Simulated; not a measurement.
# ZrTiO4: properties of a relaxed candidate, part 2 of 4

The task, for ZrTiO4: see how the gap depends on the level of theory.

DFT PBE, scalar-relativistic, plane waves, PAW. Earlier steps stand in the parts before.

### Step 4. Levels beside the edges (r2SCAN)

input.yaml reads:

```yaml
crystal:
  lattice:
    - [-1.9584361, 1.9584361, 5.1259942]
    - [1.9584361, -1.9584361, 5.1259942]
    - [1.9584361, 1.9584361, -5.1259942]
  atoms:
    - { symbol: Zr, position: [0.75, 0.25, 0.5] }
    - { symbol: Ti, position: [0.0, 0.0, 0.0] }
    - { symbol: O, position: [0.19354, 0.19354, 0.0] }
    - { symbol: O, position: [0.963287, 0.463287, 0.5] }
    - { symbol: O, position: [0.536713, 0.036713, 0.5] }
    - { symbol: O, position: [0.80646, 0.80646, 0.0] }
basis:
  ecutwfc: 500
kpoints:
  mp_grid: { grid: [10, 10, 10] }
hamiltonian:
  xc: r2scan
scf:
  occupations: { method: gaussian, width: 0.02 }
output:
  forces: false
  stress: false
  eigenvalues: true
  eigenstates:
    kpoints:
      - [0.0, 0.0, 0.5]
      - [-0.006233896, 0.006233896, 0.506233896]
      - [0.006233896, -0.006233896, 0.493766104]
      - [0.006233896, -0.006233896, 0.506233896]
      - [-0.006233896, 0.006233896, 0.493766104]
      - [0.016316546, 0.016316546, 0.483683454]
      - [-0.016316546, -0.016316546, 0.516316546]
      - [0.0, 0.0, 0.50881606]
      - [0.0, 0.0, 0.49118394]
      - [0.007129511, 0.01594557, 0.492870489]
      - [-0.007129511, -0.01594557, 0.507129511]
      - [0.01594557, 0.007129511, 0.492870489]
      - [-0.01594557, -0.007129511, 0.507129511]
      - [0.009420362, 0.009420362, 0.49777792]
      - [-0.009420362, -0.009420362, 0.50222208]
      - [0.0, 0.0, 0.0]
      - [-0.006233896, 0.006233896, 0.006233896]
      - [0.006233896, -0.006233896, -0.006233896]
      - [0.006233896, -0.006233896, 0.006233896]
      - [-0.006233896, 0.006233896, -0.006233896]
      - [0.016316546, 0.016316546, -0.016316546]
      - [-0.016316546, -0.016316546, 0.016316546]
      - [0.0, 0.0, 0.00881606]
      - [0.0, 0.0, -0.00881606]
      - [0.007129511, 0.01594557, -0.007129511]
      - [-0.007129511, -0.01594557, 0.007129511]
      - [0.01594557, 0.007129511, -0.007129511]
      - [-0.01594557, -0.007129511, 0.007129511]
      - [0.009420362, 0.009420362, -0.00222208]
      - [-0.009420362, -0.009420362, 0.00222208]
    e_range: [-4.071894, 4.071894]
checkpoint:
  read: start.run
  write: ck
  compress: false
  write_wavefunctions: false
  write_every: 100000
```

Started as:

```sh
dft run input.yaml --threads 4 --pin off --max-ram 8192MiB --backend cpu --events-out ev --progress --plain --runs-dir out
```

The program printed:

```text
Warning: RAYON_NUM_THREADS=4 ignored (pool sized by the plan → 4); use --threads N
basis.fft_grid_basis auto: the FFT boxes are laid along the combinations [[1, 0, 1], [0, 1, 1], [0, 0, 1]] of the cell's own vectors, 3.917, 3.917 and 5.826 Å long. The dense box has 30×30×45 points. Along the cell's own vectors, as sized, it would have 45×45×45, 2.25 times as many. Of the 8 symmetry operations that the crystal satisfies within crystal.symmetry.tolerance (time reversal apart; of a slab, those that keep its plane) the dense box along the cell's own vectors carries 8, and the one as laid loses 6 of those. basis.fft_grid_basis: typed keeps the cell's own vectors: state it where this run's energies or levels are differenced outside the engine with another run's, or held beside a run that keeps those vectors.
Engine: dft, aarch64-unknown-linux-gnu
Pseudopotentials: kind: paw
Pseudopotential: Zr, paw, valence charge 12, recommended cutoff 500 eV (meta_gga), Zr.paw
Pseudopotential: Ti, paw, valence charge 12, recommended cutoff 500 eV (meta_gga), Ti.paw
Pseudopotential: O, paw, valence charge 6, recommended cutoff 500 eV (meta_gga), O.paw
Functional definition: r2SCAN
  parameter k0 = 0.174
  parameter k1 = 0.065
  parameter a1 = 4.9479
  exchange = r2scan_x(k0 = k0, k1 = k1, a1 = a1)
  correlation = r2scan_c
Crystal: 6 atoms, lattice volume = 78.642 Å³
Basis set: ecut = 500 eV, 2003 PW (Γ), FFT grids on a1+a3, a2+a3, a3, exchange–correlation on 120×120×180 points (64 copies of the dense FFT grid, shifted against one another)
Bands: 30, of which v1, the nominal top of the filled ones, is band 24 counted from 1 (23 counted from 0)
Symmetry: 8 space group operations
Space group: I-4m2 (ITA 119), of the structure as read, at distance tolerance 4.3e-5 Å
k-points: 102 of 1000 (time reversal used)
Non-local potential: Zr, projectors of the file, l = 0: 3, l = 1: 2, l = 2: 2, l = 3: 2
Non-local potential: Ti, projectors of the file, l = 0: 3, l = 1: 2, l = 2: 3, l = 3: 1
Non-local potential: O, projectors of the file, l = 0: 2, l = 1: 2, l = 2: 1
PAW form: soft (Blöchl's): semilocal exchange-correlation on the pseudo side does not see the compensation charge
PAW frozen core: Zr, regenerated for the run's functional (the file was generated under x = pbe(κ = 0.804, μ = 0.2195149727645171), c = pbe(β = 0.06672455060314922))
PAW frozen core: Ti, regenerated for the run's functional (the file was generated under x = pbe(κ = 0.804, μ = 0.2195149727645171), c = pbe(β = 0.06672455060314922))
PAW frozen core: O, regenerated for the run's functional (the file was generated under x = pbe(κ = 0.804, μ = 0.2195149727645171), c = pbe(β = 0.06672455060314922))
PAW one-centre angular grid: Zr, 590 points (default); XC on 160 Gauss nodes
PAW one-centre angular grid: Ti, 590 points (default); XC on 160 Gauss nodes
PAW one-centre angular grid: O, 302 points (default); XC on 160 Gauss nodes
Initial density: read from a saved state, or passed on in memory by an earlier SCF of this step, an earlier step, the calling program or the single point that the run made first
Stability of the state it starts from, as read at its close in the unpolarized treatment: not read negative (Ritz values of 1 − χ₀K, real part plus size of imaginary part, from 0.98 to 1.4, by its mixing steps under the symmetry group of the SCF that read it)
Initial wavefunctions: pseudopotential atomic-orbital guess
Functional: x = r2scan, c = r2scan; τ floored in thin density (d = 2e-4 eV/Å³)
iter 1 solved again at ethr=1.13e-8 eV; its pass at ethr=3.10e-3 eV (dr2=5.44e-6 eV) is discarded
SCF iter   1: F=—  HF=-8984.206756 eV  |F-HF|=—  |Δ(HF+E_count)|=         —  Δρ=9.67e-6  dr2=9.34e-8  dr2_τ=1.47e-9  ethr=1.13e-8  ⟨swp⟩=3.6  Hψ=21992  notcnv=0
preconditioner: auto → Resta (q_TF=auto, 2.513 Å⁻¹)  ε∞=4.4  [insulator: Δε(μ)=2.572 eV  Ē_g=14.007 eV  σ=0.020 eV  W_gap=1.00  n_scr=24 (ndim 8)  ℏωp=25.8 eV  f_vac=0.120  D(μ)=0.00/eV (n_scr^D=0)  ε∞_Penn≈4.4]
SCF iter   2: F=-8984.206756 eV  HF=-8984.206756 eV  |F-HF|=1.24e-8  |Δ(HF+E_count)|=   1.08e-8  Δρ=5.96e-6  dr2=1.85e-8  dr2_τ=5.86e-9  ethr=1.95e-10  ⟨swp⟩=4.9  Hψ=8405  notcnv=0
SCF 1 converged in 2 iterations: F = -8984.206756 eV  dr2 = 1.85e-8
NSCF: frozen V_eff on 30 k-points
SCF converged after 2 iterations
Free energy (F): -8984.206756 eV
Harris-Foulkes:  -8984.206756 eV  (|F-HF|=1.24e-8)
Internal energy: -8984.206756 eV  (E = F + TS)
E sigma→0 (E₀):  -8984.206756 eV
Fermi energy:    8.115228 eV
--- Per-component energies (eV) ---
  E_band       = -449.131605
  E_kinetic    = 1310.558506
  E_local      = -3492.056225  (includes V_loc(G=0)·N_el)
  E_nonlocal   = 265.321901
  E_hartree    = 1294.973121
  E_xc         = -545.181144
  E_vxc        = -771.185391  (∫ρ·V_xc dr)
  E_paw        = -4662.730889  (= ΣΔE_a)
  E_vpaw       = -401.018499  (= ΣTr[D̂ρ^β])
  E_aug_tail   = 0.004309  (compensation charges beyond the density's cutoff)
  E_vtau       = 49.296127  (kinetic-family band-sum trace: ∫τ·v_τ [+ j·A + Jᵃ·Aᵃ] dr)
  E_ewald      = -3154.550373
  E_core_change = -0.545962  (= ΣΔE_core)
  E_smearing   = -0.000000  (= −TS)
  E_closure    = 0.000000  (closes the sum)
  Σ components = -8984.206756   (vs F -8984.206756, Δ=0.00e0)
--- Band table (eV; the first three rows and the last of 102) ---
  k-point 0: bands = ["-52.0645", "-42.1330", "-27.3089", "-27.1487", "-27.1487", "-19.6485", "-19.5646", "-19.5646", "-11.6235", "-10.9406", "-10.6941", "-10.0290", "2.5438", "3.1047", "3.1047", "3.4538", "4.7368", "4.7368", "4.9488", "5.7945", "5.7950", "5.7950", "6.3597", "6.3597", "9.4011", "10.7326", "10.7326", "11.3967", "11.6483", "12.2610"]
  k-point 1: bands = ["-52.0642", "-42.1315", "-27.3083", "-27.1543", "-27.1542", "-19.6650", "-19.6079", "-19.5817", "-11.5103", "-10.8495", "-10.6308", "-10.0044", "2.4931", "2.8920", "3.0263", "3.5782", "4.4733", "4.8112", "5.0759", "5.5784", "5.5898", "5.8729", "5.9946", "6.4278", "9.6879", "10.4714", "10.5599", "11.6817", "12.1434", "12.4067"]
  k-point 2: bands = ["-52.0636", "-42.1275", "-27.3066", "-27.1689", "-27.1686", "-19.7375", "-19.7168", "-19.5947", "-11.2099", "-10.6097", "-10.4670", "-9.9389", "2.3563", "2.5903", "2.9117", "3.7044", "4.0264", "4.7823", "4.9335", "5.0881", "5.2177", "5.3714", "6.0473", "6.5726", "10.1138", "10.2722", "10.5088", "12.1803", "12.5820", "12.6843"]
  k-point 101: bands = ["-52.0644", "-42.1333", "-27.3033", "-27.1488", "-27.1488", "-19.6751", "-19.5639", "-19.5639", "-11.2481", "-11.2006", "-10.4800", "-10.3553", "2.7583", "3.1341", "3.1511", "3.1511", "4.6698", "4.6698", "5.1261", "5.5917", "5.5917", "5.6832", "6.6002", "6.6002", "9.4677", "10.7036", "10.7036", "11.2925", "11.5831", "12.1175"]
```

Wall time 10 s (4 threads of Arm Neoverse V2, shared host); peak memory 0.65 GiB.

The search puts the valence top at k = (0.000, 0.000, 0.500) and the conduction bottom at (0.000, 0.000, 0.000), 2.57 eV apart.

Effective masses from the curvature, by central differences over 0.02 1/Å, in electron masses along Cartesian directions (n/a: flat, of the wrong sign, or not an extremum):

```
 carrier  band     x     y     z  [110]  [101]  [011]  [111]
    hole    24  3.04  3.04  2.42   3.20   2.69   2.69   2.88
electron    25  0.58  0.58  9.16   0.58   1.08   1.08   0.84
```

[end of part 2 of 4]
